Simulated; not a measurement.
# wB97M-V/STO-3G run of GeTe (SMILES [Ge][Te])

Aim: the vertical singlet–triplet gap of GeTe at wB97M-V/STO-3G, from 2 runs. 

The results are computed with an electronic-structure code.

73 further runs of the same task are left out: 41 that didn't finish, 32 set aside as unsound or not needed.

### Step 1. Starting point

GeTe has 2 atoms, charge 0, and is taken as a singlet. SMILES: `[Ge][Te]`. The bond length is the measured one.

Bond lengths: Ge1–Te2 2.340 Å.

### Step 2. A single-point energy at wB97M-V/STO-3G

run.yaml reads:

```yaml
crystal:
  periodic: [false, false, false]
  atoms:
    - {symbol: Ge, position_ang: [0.000000, 0.000000, 0.000000]}
    - {symbol: Te, position_ang: [0.000000, 0.000000, 2.340165]}
basis:
  gaussian: {orbitals: STO-3G}
accuracy: high
hamiltonian: {xc: {name: wB97M-V}}
```

Command:

```sh
$ dft run run.yaml --threads 1 --pin off --max-ram 2610MiB --events-out events.jsonl --progress --plain --runs-dir runs
```

The log of the run:

```text
Warning: RAYON_NUM_THREADS=1 ignored (pool sized by the plan → 1); use --threads N
Functional definition: wB97M-V
  name "wB97M-V"
  parameter omega = 0.3/bohr
  parameter cx = 0.15
  parameter cx01 = 1.007
  parameter cx10 = 0.259
  parameter css00 = 0.443
  parameter css04 = -1.437
  parameter css10 = -4.535
  parameter css20 = -3.390
  parameter css43 = 4.278
  parameter cos00 = 1.000
  parameter cos10 = 1.358
  parameter cos20 = 2.924
  parameter cos21 = -8.812
  parameter cos60 = -1.390
  parameter cos61 = 9.142
  parameter b = 6.0
  parameter c = 0.01
  gx(w, u) = 1 - cx + cx01*u + cx10*w
  gss(w, u) = css00 + css04*u^4 + css10*w + css20*w^2 + css43*w^4*u^3
  gos(w, u) = cos00 + cos10*w + (cos20 + cos21*u)*w^2 + (cos60 + cos61*u)*w^6
  exchange = spin_sum(e_x_unif_sr(omega)*gx(b97_w, b97_u_x)) + cx*exact_x_sr(omega) + exact_x_lr(omega)
  correlation = spin_sum(e_c_pw_mod_same_spin*gss(b97_w, b97_u_same))
      + integral(e_c_pw_mod_opposite_spin*gos(b97_w_opposite, b97_u_opposite)) + vv10(b, c)
564 factors; integrals over basis functions are off by at most 4.8e-9 eV
118 factors; integrals over basis functions are off by at most 1.1e-9 eV
mean field evaluation 1: about -234081.6053 eV, gradient 2.1e1 eV
mean field evaluation 2: about -234076.6250 eV, gradient 4.4e1 eV
mean field evaluation 4: about -234085.0581 eV, gradient 4.7e-1 eV
mean field evaluation 8: about -234085.0648 eV, gradient 2.7e-2 eV
mean field evaluation 16: about -234085.0649 eV, gradient 6.1e-6 eV
mean field -234085.06486362 eV, -8602.4674651823 hartree, gradient 2.5e-8 eV, S^2 0.000000; 0 other end points of the search recorded, 0 dependent functions left out
reference -234085.06486587 eV, -8602.4674652649 hartree; 42, 42 occupied and 3, 3 virtual orbitals, 564 factors
Total energy: -234085.06486587 eV, -8602.4674652649 hartree
```

Wall time 26 s (1 thread of Arm Neoverse V1, shared host); peak memory 0.29 GiB.

### Step 3. The triplet at the same level

molecule.yaml reads:

```yaml
crystal:
  periodic: [false, false, false]
  atoms:
    - {symbol: Ge, position_ang: [0.000000, 0.000000, 0.000000]}
    - {symbol: Te, position_ang: [0.000000, 0.000000, 2.340165]}
basis:
  gaussian:
    orbitals: STO-3G
magnetization:
  spin_polarized: true
  initial_magnetization: 2
hamiltonian:
  xc: {name: wB97M-V}
accuracy: high
```

Command:

```sh
$ dft run molecule.yaml --threads 1 --pin off --max-ram 2610MiB --events-out events.jsonl --progress --plain --runs-dir runs
```

The log of the run (excerpt; [...] marks lines left out):

```text
Warning: RAYON_NUM_THREADS=1 ignored (pool sized by the plan → 1); use --threads N
[... 2 set-up lines as earlier in the session ...]
[...]
  gx(w, u) = 1 - cx + cx01*u + cx10*w
  gss(w, u) = css00 + css04*u^4 + css10*w + css20*w^2 + css43*w^4*u^3
  gos(w, u) = cos00 + cos10*w + (cos20 + cos21*u)*w^2 + (cos60 + cos61*u)*w^6
[...]
      + integral(e_c_pw_mod_opposite_spin*gos(b97_w_opposite, b97_u_opposite)) + vv10(b, c)
564 factors; integrals over basis functions are off by at most 4.8e-9 eV
118 factors; integrals over basis functions are off by at most 1.1e-9 eV
[...]
mean field -234082.43254425 eV, -8602.3707292296 hartree, gradient 2.7e-8 eV, S^2 2.000764; 7 other end points of the search recorded, 0 dependent functions left out
reference -234082.43254648 eV, -8602.3707293116 hartree; 43, 41 occupied and 2, 4 virtual orbitals, 564 factors
Total energy: -234082.43254648 eV, -8602.3707293116 hartree
```

Wall time 1.7 min (1 thread of Arm Neoverse V1, shared host); peak memory 0.6 GiB.

### Step 4. What came out

At wB97M-V/STO-3G:

| quantity | value |
| --- | --- |
| singlet: total energy | -8602.46747 Eh |
| triplet: total energy | -8602.37073 Eh |
| triplet: ⟨S²⟩ | 2.001 |
| vertical energy of the triplet above the singlet | 2.632 eV |

In words: At this shape the triplet lies 2.63 eV (254 kJ/mol) above the singlet. In a minimal basis such a difference can be off by several eV, whatever the method. Relativity is left out (singlet) although the molecule holds a heavy atom. Relativity is left out (triplet) although the molecule holds a heavy atom.
